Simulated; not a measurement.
**BLYP/aug-cc-pVTZ run of H2O (water)**

Aim: the electronic atomisation energy of H2O (water) at BLYP/aug-cc-pVTZ, from 3 runs. 

Program for the calculation: unnamed code.

**1. Starting point**

H2O: 3 atoms, total charge 0, spin state singlet. SMILES: `O`. Geometry: relaxed at PBE0-D4/def2-TZVP.

Bond lengths: O1–H2 0.960 Å, O1–H3 0.960 Å. Angles: H2–O1–H3 105.1°.

**2. The energy at BLYP/aug-cc-pVTZ**

Contents of run.yaml:

```yaml
crystal:
  periodic: [false, false, false]
  atoms:
    - symbol: O
      position_ang: [-0.302700, 0.200200, -0.140600]
    - symbol: H
      position_ang: [0.466500, 0.548400, 0.315300]
    - symbol: H
      position_ang: [-0.163800, -0.748600, -0.174700]
basis:
  gaussian:
    orbitals: aug-cc-pVTZ
total_charge: 0
hamiltonian:
  xc: {name: BLYP}
accuracy: high
output:
  orbitals: {seedname: orbitals}
```

Launch:

```console
$ dft run run.yaml --threads 1 --pin off --max-ram 3480MiB --events-out events.jsonl --progress --plain --runs-dir runs
```

The log of the run:

```text
Warning: RAYON_NUM_THREADS=1 ignored (pool sized by the plan → 1); use --threads N
Functional definition: BLYP
  name "BLYP"
  parameter beta = 0.0042
  parameter a = 0.04918
  parameter b = 0.132
  parameter c = 0.2533
  parameter d = 0.349
  exchange = b88_x(beta = beta)
  correlation = lyp_c(a = a, b = b, c = c, d = d)
1351 factors; integrals over basis functions are off by at most 2.9e-9 eV
mean field evaluation 1: about -2073.9110 eV, gradient 6.4e1 eV
mean field evaluation 2: about -2037.3605 eV, gradient 1.4e2 eV
mean field evaluation 4: about -2080.2804 eV, gradient 1.3e0 eV
mean field evaluation 8: about -2080.2846 eV, gradient 2.1e-3 eV
mean field evaluation 16: about -2080.2846 eV, gradient 2.1e-8 eV
mean field -2080.28461302 eV, -76.4490494608 hartree, gradient 2.1e-8 eV, S^2 0.000000; 0 other end points of the search recorded, 0 dependent functions left out
reference -2080.28465296 eV, -76.4490509289 hartree; 5, 5 occupied and 87, 87 virtual orbitals, 1351 factors
Total energy: -2080.28465296 eV, -76.4490509289 hartree
```

It took 1.7 s on 1 thread of Arm Neoverse V2, shared host; peak memory 0.15 GiB.

**3. The H atom, same level**

Contents of input.yaml:

```yaml
crystal:
  periodic: [false, false, false]
  atoms:
    - {symbol: H, position_ang: [0.000000, 0.000000, 0.000000]}
basis:
  gaussian:
    orbitals: aug-cc-pVTZ
hamiltonian:
  xc: {name: BLYP}
magnetization:
  spin_polarized: true
  initial_magnetization: 1
accuracy: high
```

Run the same way, it converges to -0.49772 Eh (log not shown).

**4. The O atom at the same level**

Contents of run.yaml:

```yaml
crystal:
  periodic: [false, false, false]
  atoms:
    - {symbol: O, position_ang: [0.000000, 0.000000, 0.000000]}
basis:
  gaussian:
    orbitals: aug-cc-pVTZ
hamiltonian:
  xc: {name: BLYP}
magnetization:
  spin_polarized: true
  initial_magnetization: 2
accuracy: high
```

Run the same way, it converges to -75.08342 Eh (log not shown).

**5. What came out**

At BLYP/aug-cc-pVTZ:

| quantity | value |
| --- | --- |
| molecule: total energy | -76.44905 Eh |
| molecule: HOMO energy | -7.21 eV |
| molecule: LUMO energy | -1.06 eV |
| molecule: HOMO–LUMO gap | 6.15 eV |
| H atom: total energy | -0.49772 Eh |
| H atom: ⟨S²⟩ | 0.750 |
| O atom: total energy | -75.08342 Eh |
| O atom: ⟨S²⟩ | 2.003 |
| electronic atomisation energy | 10.073 eV |

Taking the molecule apart into free atoms costs 10.07 eV (972 kJ/mol), before zero-point energy and without spin-orbit coupling.
